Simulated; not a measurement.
# CsSe3I: a single point and what it writes

One self-consistent run on CsSe3I (a known structure type filled with other elements, at an estimated volume), nothing relaxed, to see gap or metal, charges, bonding, and the stress on the cell.

Computed, not measured: unnamed code, DFT, PBE, no spin polarisation, plane waves, PAW.

## 1. The structure

It takes space group R3m (No. 160, trigonal). Conventional cell: a = 7.513 Å, b = 7.513 Å, c = 9.198 Å, α = 90.00°, β = 90.00°, γ = 120.00°. Around Cs (site symmetry 3m) lie 12 Se at 3.78 to 3.79 Å. Around I (site symmetry 3m) lie 3 Se at 2.15 Å. Around Se (site symmetry m) lie 1 I at 2.15 Å.

In its conventional cell, by symmetry (the run takes the cell typed in the input):

```cif
data_structure
_symmetry_space_group_name_H-M 'R3m:H'
_symmetry_Int_Tables_number 160
_cell_length_a 7.5128
_cell_length_b 7.5128
_cell_length_c 9.1983
_cell_angle_alpha 90.000
_cell_angle_beta 90.000
_cell_angle_gamma 120.000
_cell_volume 449.62
loop_
_atom_site_label
_atom_site_type_symbol
_atom_site_symmetry_multiplicity
_atom_site_Wyckoff_symbol
_atom_site_fract_x
_atom_site_fract_y
_atom_site_fract_z
_atom_site_occupancy
Cs1 Cs 3 a 0.00000 0.00000 0.31190 1
I1 I 3 a 0.00000 0.00000 0.80330 1
Se1 Se 9 b 0.13770 0.86230 0.67400 1
```

Its first density is an earlier solution for the same cell, read from a checkpoint.

## 2. The calculation

input.yaml reads:

```yaml
crystal:
  lattice:
    - [3.756393, 2.168757, 3.066114]
    - [-3.756393, 2.168757, 3.066114]
    - [0.0, -4.337513, 3.066114]
  atoms:
    - { symbol: Cs, position: [0.3119, 0.3119, 0.3119] }
    - { symbol: I, position: [0.8033, 0.8033, 0.8033] }
    - { symbol: Se, position: [0.8117, 0.3986, 0.8117] }
    - { symbol: Se, position: [0.8117, 0.8117, 0.3986] }
    - { symbol: Se, position: [0.3986, 0.8117, 0.8117] }
  symmetry: { tolerance: 0.0003 }
kpoints:
  mp_grid: { grid: [5, 5, 5], shift: [0, 0, 0] }
  band_path:
    path:
      - [0.0, 0.0, 0.0]
      - [0.5, 0.0, 0.0]
      - [0.5, -0.5, 0.5]
      - [0.49978929, -0.50021071, 0.49978929]
      - [0.49978929, 0.49978929, 0.49978929]
      - [0.0, 0.0, 0.0]
      - [0.5, -0.5, 0.0]
    npoints: 10
magnetization:
  spin_polarized: false
scf:
  occupations: { method: gaussian, width: 0.0596 }
  lower_state_search: "off"
  max_iter: 200
hamiltonian:
  pseudopotentials: { kind: paw }
  xc: pbe
basis:
  ecutwfc: 420
  fft_grid_basis: typed
output:
  forces: true
  stress: true
  eigenvalues: true
  bader: true
  populations: true
  elf: true
  write_potential: true
  volumetric_format: npy
  dos:
    e_range: [-12, 8]
    de: 0.05
    projected: { site_lists: { Cs: [Cs], I: [I], Se: [Se] } }
checkpoint:
  read: saved_state
```

Log:

```text
Warning: crystal.lattice misses the space group found at crystal.symmetry.tolerance 3.0e-4 in a digit that the deck types, which is why this is a warning: making the lattice exact moves one of its numbers by a whole unit of that number's last typed decimal, or more. The operation that it misses by the most changes a squared length by the fraction 1.73e-6. The run uses the lattice that is a stretch of the typed one, with no rotation, onto the one that keeps every operation to a double's rounding (on a very oblique basis the stretch itself rounds by more); the deck's lattice vector that moved farthest moved by 2.25e-6 Å. To run the lattice as typed, set crystal.symmetry.tolerance under 1.73e-6, the least fraction by which an operation that the lattice misses changes a squared length (the same key also sets how far an atom may lie from its image, so lowering it can lose operations that the atoms keep only within it), or set crystal.symmetry.detect: false (a key that needs symmetry detection or time reversal refuses this as the deck is read). crystal.lattice made exact, in Å and degrees: [[3.756394867960658, 2.1687557548662366, 3.0661138821116456], [-3.756394867960658, 2.1687557548662366, 3.0661138821116456], [0.0, -4.337511009732597, 3.0661142357767486]]. Pasted over the deck's crystal.lattice, beside positions in fractional coordinates, it runs the same cell (given as lengths and angles, that cell in the form's own orientation, a rigid turn of the misfit's size from the one run here, for which a checkpoint.post_process_only pass over this run's state can be refused: where this run relaxes nothing, give such a pass this deck's own crystal.lattice, as typed; behind a relaxation, as crystal.lattice, the state's own cell, identity.cell in its checkpoint.json), and a matrix so pasted ends this notice, except on a very skew basis of the lattice, where the rounding of the pasted numbers themselves can read as a misfit: the cell is then moved again, and that move is told again. The lattice as run is in this notice's lattice.as_run_ang field (Run.prep()["deck_notices"] in Python, the deck_notice line of an events file, deck_notices of dft run --dry-run=json, or deck_notices in record.json in the deck's checkpoint.write directory).
Warning: checkpoint.read: basis.xc_grid differs: saved 1, current 2 (points along each axis for each point of the dense box; where the key is left out runs that use forces, runs that use the stress, dielectric runs by a finite field, finite-displacement phonons, runs of phonons.displacement_patterns under a GGA or a meta-GGA, phonons by method: dfpt, dielectric runs by the response, runs on support functions, runs on PAW files under a meta-GGA or a hybrid on one, runs at kind: all_electron or under a hybrid on a GGA, runs under a text's formulas of a gradient, and runs on PAW files that evaluate rPW86 or Becke's exchange or LYP's correlation can take a finer level, which can go by the root key accuracy; a number is taken as typed: the saved number, typed, holds this deck to the state's level, where the deck is accepted there); the SCF iterates at this deck's level from the saved density; a trajectory continued from that state goes on on another energy surface; basis.xc_grid: 1, typed and accepted, keeps it on the saved one
Warning: RAYON_NUM_THREADS=1 ignored (pool sized by the plan → 1); use --threads N
Engine: dft, aarch64-unknown-linux-gnu
Pseudopotentials: kind: paw
Pseudopotential: Cs, paw, valence charge 9, recommended cutoff 420 eV (normal), Cs.paw
Pseudopotential: I, paw, valence charge 17, recommended cutoff 420 eV (normal), I.paw
Pseudopotential: Se, paw, valence charge 16, recommended cutoff 420 eV (normal), Se.paw
Functional definition: PBE
  parameter kappa = 0.804
  parameter beta = 0.06672455060314922
  exchange = pbe_x(kappa = kappa, mu = beta*pi^2/3)
  correlation = pbe_c(beta = beta)
Crystal: 5 atoms, lattice volume = 149.872 Å³
Basis set: ecut = 420 eV, 2945 PW (Γ), exchange–correlation on 72×72×72 points (8 copies of the dense FFT grid, shifted against one another)
Bands: 45, of which v1, the nominal top of the filled ones, is band 37 counted from 1 (36 counted from 0)
Symmetry: 6 space group operations
Space group: R3m (ITA 160), of the structure as read, at distance tolerance 1.6e-3 Å
k-points: 19 of 125 (time reversal used)
Non-local potential: Cs, projectors of the file, l = 0: 3, l = 1: 2, l = 2: 2, l = 3: 2
Non-local potential: I, projectors of the file, l = 0: 2, l = 1: 2, l = 2: 2, l = 3: 2
Non-local potential: Se, projectors of the file, l = 0: 2, l = 1: 2, l = 2: 3, l = 3: 1
PAW form: soft (Blöchl's): semilocal exchange-correlation on the pseudo side does not see the compensation charge
PAW one-centre angular grid: Cs, 194 points (default); XC on 64 Gauss nodes
PAW one-centre angular grid: I, 590 points (default); XC on 64 Gauss nodes
PAW one-centre angular grid: Se, 590 points (default); XC on 64 Gauss nodes
Initial density: read from a saved state, or passed on in memory by an earlier SCF of this step, an earlier step, the calling program or the single point that the run made first
Initial wavefunctions: pseudopotential atomic-orbital guess
Functional: x = pbe(κ = 0.804, μ = 0.2195149727645171), c = pbe(β = 0.06672455060314922)
iter 1 solved again at ethr=4.52e-6 eV; its pass at ethr=3.10e-3 eV (dr2=3.35e-3 eV) is discarded
SCF iter   1: F=—  HF=-29586.078569 eV  |F-HF|=—  |Δ(HF+E_count)|=         —  Δρ=7.62e-4  dr2=2.00e-3  ethr=4.52e-6  ⟨swp⟩=3.2  Hψ=5648  notcnv=0
preconditioner: auto → Resta (q_TF=auto, 2.426 Å⁻¹)  ε∞=3.5  [insulator: Δε(μ)=0.973 eV  Ē_g=10.507 eV  σ=0.060 eV  W_gap=1.00  n_scr=32 (ndim 8)  ℏωp=16.6 eV  f_vac=0.062  D(μ)=0.00/eV (n_scr^D=0)  ε∞_Penn≈3.5]
SCF iter   2: F=—  HF=-29586.078858 eV  |F-HF|=—  |Δ(HF+E_count)|=   2.89e-4  Δρ=3.69e-4  dr2=3.71e-4  ethr=2.71e-6  ⟨swp⟩=2.0  Hψ=1029  notcnv=0
SCF iter   3: F=—  HF=-29586.079087 eV  |F-HF|=—  |Δ(HF+E_count)|=   2.29e-4  Δρ=1.12e-4  dr2=2.69e-5  ethr=5.02e-7  ⟨swp⟩=2.0  Hψ=1106  notcnv=0
SCF iter   4: F=—  HF=-29586.079088 eV  |F-HF|=—  |Δ(HF+E_count)|=   1.14e-6  Δρ=3.68e-5  dr2=2.34e-6  ethr=3.64e-8  ⟨swp⟩=2.7  Hψ=1625  notcnv=0
SCF iter   5: F=—  HF=-29586.079089 eV  |F-HF|=—  |Δ(HF+E_count)|=   1.22e-6  Δρ=1.17e-5  dr2=2.69e-7  ethr=3.17e-9  ⟨swp⟩=2.0  Hψ=1463  notcnv=0
SCF iter   6: F=-29586.079090 eV  HF=-29586.079090 eV  |F-HF|=2.18e-8  |Δ(HF+E_count)|=   2.54e-7  Δρ=3.61e-6  dr2=2.23e-8  ethr=1.35e-10  ⟨swp⟩=12.6  Hψ=6386  notcnv=0
SCF 1 converged in 6 iterations: F = -29586.079090 eV  dr2 = 2.23e-8
NSCF: frozen V_eff on 61 k-points
SCF converged after 6 iterations
Free energy (F): -29586.079090 eV
Harris-Foulkes:  -29586.079090 eV  (|F-HF|=2.18e-8)
Internal energy: -29586.079090 eV  (E = F + TS)
E sigma→0 (E₀):  -29586.079090 eV
Fermi energy:    8.354581 eV
--- Per-component energies (eV) ---
  E_band       = -1575.906461
  E_kinetic    = 711.714520
  E_local      = -11637.564487  (includes V_loc(G=0)·N_el)
  E_nonlocal   = -1849.182991
  E_hartree    = 5767.208572
  E_xc         = -624.899101
  E_vxc        = -562.545628  (∫ρ·V_xc dr)
  E_paw        = -15613.381456  (= ΣΔE_a)
  E_vpaw       = 227.260765  (= ΣTr[D̂ρ^β])
  E_aug_tail   = -0.001788  (compensation charges beyond the density's cutoff)
  E_ewald      = -6339.972359
  E_smearing   = -0.000000  (= −TS)
  E_closure    = 0.000000  (closes the sum)
  Σ components = -29586.079090   (vs F -29586.079090, Δ=0.00e0)
--- Forces (eV/Å), atoms counted from 1 ---
  atom   1  Cs    -0.00000000    -0.00000000    -0.04289483
  atom   2  I     -0.00000000     0.00000060    10.95558456
  atom   3  Se     7.09669441    -4.09727863    -3.63757286
  atom   4  Se     0.00000000     8.19455666    -3.63757353
  atom   5  Se    -7.09669441    -4.09727863    -3.63757286
  max |Σ_I F_I| component: 2.95e-5 eV/Å
--- Stress (GPa, compression-positive) ---
       27.421690       0.000000      -0.000000
        0.000000      27.421690      -0.000001
       -0.000000      -0.000001      18.207191
  P = ⅓ Tr σ = 24.3502 GPa (243.502 kbar)
--- Band table (eV; the first three rows and the last of 19) ---
  k-point 0: bands = ["-40.7300", "-40.7300", "-40.6017", "-40.6017", "-40.5311", "-39.4888", "-39.4280", "-39.4280", "-39.3592", "-39.3587", "-39.3577", "-39.3577", "-39.3544", "-39.3544", "-39.0922", "-39.0917", "-39.0917", "-39.0914", "-39.0914", "-39.0894", "-12.9257", "-11.2058", "-5.3446", "-5.3446", "-2.0968", "-0.1094", "0.0022", "0.0022", "0.5476", "0.6288", "0.6288", "5.8630", "5.8630", "6.3919", "6.9173", "6.9998", "6.9998", "11.7827", "11.8876", "11.8876", "12.0909", "12.0909", "12.0980", "12.9311", "12.9311"]
  k-point 1: bands = ["-40.7300", "-40.7293", "-40.6016", "-40.6015", "-40.5310", "-39.4887", "-39.4289", "-39.4280", "-39.3592", "-39.3587", "-39.3578", "-39.3577", "-39.3544", "-39.3544", "-39.0922", "-39.0917", "-39.0916", "-39.0914", "-39.0914", "-39.0894", "-12.9214", "-11.1832", "-5.4986", "-5.3388", "-2.3520", "-0.1676", "0.0514", "0.1932", "0.5966", "0.6195", "1.2852", "5.6112", "5.7217", "6.1533", "6.8722", "6.9547", "6.9808", "11.2235", "11.7618", "11.9746", "12.2327", "12.4814", "12.7780", "12.9669", "13.1398"]
  k-point 2: bands = ["-40.7299", "-40.7282", "-40.6015", "-40.6013", "-40.5309", "-39.4886", "-39.4303", "-39.4280", "-39.3593", "-39.3587", "-39.3579", "-39.3578", "-39.3545", "-39.3543", "-39.0922", "-39.0917", "-39.0916", "-39.0914", "-39.0914", "-39.0894", "-12.9144", "-11.1453", "-5.7381", "-5.3294", "-2.6050", "-0.1600", "0.1530", "0.2062", "0.5218", "0.7425", "2.6093", "5.3115", "5.4742", "6.0306", "6.5824", "6.7471", "6.8985", "9.1939", "11.9234", "12.6558", "12.9880", "13.1313", "13.3426", "13.6063", "13.8140"]
  k-point 18: bands = ["-40.7273", "-40.7273", "-40.6009", "-40.6009", "-40.5307", "-39.4882", "-39.4314", "-39.4314", "-39.3595", "-39.3588", "-39.3581", "-39.3581", "-39.3545", "-39.3545", "-39.0923", "-39.0916", "-39.0916", "-39.0913", "-39.0913", "-39.0895", "-12.9040", "-10.9961", "-5.8319", "-5.8244", "-3.5971", "0.0222", "0.0243", "0.0718", "2.3956", "2.5567", "2.9442", "4.7670", "4.8688", "5.4618", "7.1493", "7.3243", "7.8379", "8.8449", "8.9913", "10.0838", "12.8189", "13.1103", "13.5121", "13.7325", "14.6204"]
--- Löwdin populations: 5 sites ---
  site symbol       q [e]
     0     Cs      8.2916
     1      I     15.4955
     2     Se     16.5628
     3     Se     16.5628
     4     Se     16.5628
  spilling = 0.007089 (of n_electrons = 74.000000)
--- Bader charges: 5 sites ---
  site symbol  charge [e]  shift [e]
     0     Cs      0.7759     0.0000
     1      I      0.8786     0.0048
     2     Se     -0.5515     0.0016
     3     Se     -0.5515     0.0016
     4     Se     -0.5515     0.0016
  estimated error of the sums over rays = 5.3e-4 e
```

Wall time 79 s (1 thread, shared host); peak memory 0.53 GiB.

## 3. Forces on the atoms, stress on the cell

The largest forces, with each atom's nearest neighbour:

| atom | force (eV/Å) | nearest | distance (Å) | direction |
| --- | --- | --- | --- | --- |
| I2 | 10.956 | Se3 | 2.15 | (others are as near) |
| Se3 | 8.966 | I2 | 2.15 | away from it |
| Se4 | 8.966 | I2 | 2.15 | away from it |
| Se5 | 8.966 | I2 | 2.15 | away from it |
| Cs1 | 0.043 | Se3 | 3.78 | (others are as near) |

Principal stresses (compression positive): 18.21, 27.42, 27.42 GPa; their mean, the pressure, is 24.35 GPa.

## 4. Band structure

From bands.tsv, levels at the corners of the path, in eV from the valence-band top on the mesh:

| point | band 35 | band 36 | band 37 | band 38 | band 39 | band 40 |
| --- | --- | --- | --- | --- | --- | --- |
| Γ | -0.95 | -0.87 | -0.87 | 3.91 | 4.02 | 4.02 |
| L | -1.43 | -1.14 | -0.99 | 0.99 | 4.10 | 4.82 |
| T | -0.87 | -0.87 | 0.13 | 0.96 | 0.96 | 1.79 |
| P0 | -0.87 | -0.87 | 0.13 | 0.96 | 0.96 | 1.79 |
| P2 | -0.87 | -0.87 | 0.13 | 0.96 | 0.96 | 1.79 |
| Γ | -0.95 | -0.87 | -0.87 | 3.91 | 4.02 | 4.02 |
| F | -1.31 | -0.97 | -0.29 | 1.00 | 1.12 | 5.08 |

The same bands between the corners:

```
distance (1/Å)  band 37  band 38
          0.00    -0.87     3.91
          0.12    -0.86     3.83
          0.24    -0.89     3.36
          0.35    -0.92     2.21
          0.47    -0.97     1.33
          0.59    -0.99     0.99
          0.76    -0.83     1.00
          0.93    -0.51     1.02
          1.09    -0.21     1.00
          1.26     0.02     0.95
          1.43     0.13     0.96
          1.43     0.13     0.96
          1.43     0.13     0.96
          1.43     0.13     0.96
          1.43     0.13     0.96
          1.43     0.13     0.96
          1.66    -0.04     0.98
          1.90    -0.26     1.00
          2.14    -0.26     1.00
          2.37    -0.05     0.98
          2.61     0.13     0.96
          2.82     0.00     1.09
          3.02    -0.30     1.80
          3.23    -0.63     2.99
          3.43    -0.85     3.77
          3.64    -0.87     3.91
          3.80    -0.84     3.81
          3.97    -0.68     3.07
          4.14    -0.43     1.83
          4.30    -0.28     1.05
          4.47    -0.29     1.00
```

## 5. States by energy

States per cell by energy window, from dos.tsv and pdos.tsv (tetrahedra; eV from the Fermi level):

```csv
from,to,total,Cs p,I p,Se s,Se p
-9.0,-8.0,6.00,5.28,0.21,0.07,0.40
-8.0,-7.0,2.62,0.45,0.81,0.40,0.91
-7.0,-6.0,1.57,0.05,0.55,0.29,0.62
-6.0,-5.0,1.81,0.02,0.65,0.36,0.71
-5.0,-4.0,0.00,0.00,0.00,0.00,0.00
-4.0,-3.0,3.07,0.07,0.04,0.01,2.77
-3.0,-2.0,2.93,0.05,0.13,0.01,2.57
-2.0,-1.0,4.98,0.04,0.10,0.04,4.58
-1.0,0.0,1.03,0.00,0.01,0.00,0.99
0.0,1.0,1.45,0.00,0.47,0.06,0.78
1.0,2.0,1.09,0.00,0.35,0.04,0.55
2.0,3.0,1.33,0.00,0.42,0.05,0.60
3.0,4.0,1.98,0.00,0.29,0.05,0.53
```

On the mesh the valence top lies at -0.49 eV and the conduction bottom at 0.49 eV on this scale.

## 6. Atomic charges

By element, from the tables in the log (a charge is positive for electrons lost): Löwdin charges also hold the electrons that the projection spills.

| element | atoms | Bader charge (e) | Bader volume (Å³) | Löwdin charge (e) |
| --- | --- | --- | --- | --- |
| Cs | 1 | +0.78 | 35.6 | +0.71 |
| I | 1 | +0.88 | 20.5 | +1.51 |
| Se | 3 | -0.55 | 31.2 | -0.56 |

The Löwdin projection spills 0.7 % of the electrons and depends on the orbitals chosen; where it disagrees with Bader's partition, neither is an observable.

## 7. Maps of the fields

Maps in the plane spanned by a and c at height 0.803 along b (axes of the input's cell), one cell: a runs left to right (16 points from zero), c bottom to top (16 points), 90° apart. Inside the augmentation spheres the fields are the smooth ones.

Valence density. Ten steps from '0' (0.01 e/Å³) to '9' (38.20 e/Å³), finer at the low end (step k begins (100^(k/10) - 1)/99 of the way up):
```
1000123321123322
1001257742236752
1001269952257873
1001258742247763
1000123322224532
1000011111122221
1000000000122221
1000000000124542
1000000000137973
1000000000138973
1000000000125652
0000000000012221
0000000000001110
0000000000000000
0000000000000000
0000011111111111
```

ELF. Ten even steps from '0' (0.01) to '9' (0.86):
```
8216999887666778
8316874467753257
7416851158741927
6315874478652136
5214899986555456
4102899973356776
5301488721368877
8620134112787568
9840000017994148
9961000048994149
9961000038997579
9720000014888889
5200011001245666
0000266420011111
1002799863123432
5105999985456788
```

Atoms within 0.2 Å of the plane, in fractions of a and c: I at (0.80, 0.80), Se at (0.81, 0.40), Se at (0.40, 0.81).

Along short contacts, where the density is least:

```
contact  length (Å)  minimum at (fraction)  density (e/Å³)   ELF
 I2–Se3       2.151                   0.53           1.100  0.70
Cs1–Se3       3.782                   0.50           0.058  0.05
```

## 8. Results

| quantity | value |
| --- | --- |
| largest force | 10.956 eV/Å on I2 |
| pressure | 24.4 GPa |
| formation energy (elements from separate runs) | 0.97 eV/atom |
| gap (mesh and path) | 0.82 eV, indirect |
| least direct gap | 0.83 eV |
| Bader charges | Cs +0.78, I +0.88, Se -0.55 e |

**Reading.** There is a gap of 0.82 eV, with the least direct gap at 0.83 eV; within 0.7 eV of the edges the states project mainly on Se p (94 %) below and Se p (54 %) and I p (32 %) above. Spin-orbit coupling is left out, and with elements this heavy it can move the gap by tenths of an eV. Forces reach 11.0 eV/Å, so the geometry is far from rest and the levels are not those of the relaxed cell. At 24.4 GPa the cell is compressed and would expand, and unequal principal stresses would change its shape. By Bader's partition I gives up most (+0.88 e) and Se takes most (-0.55 e), against the order of Pauling's electronegativities. At the density minimum between I and Se (2.15 Å) the ELF is 0.70 and the density 1.10 e/Å³, a shared, covalent-like contact.

Keep in mind: atoms or cell far from equilibrium; the mesh misses a band edge that the path finds.

The gaps are Kohn-Sham values of a semilocal functional, not quasiparticle or optical gaps. Such gaps usually fall short of the measured ones; spin-orbit coupling, left out here, narrows gaps with I, so the two errors partly cancel.
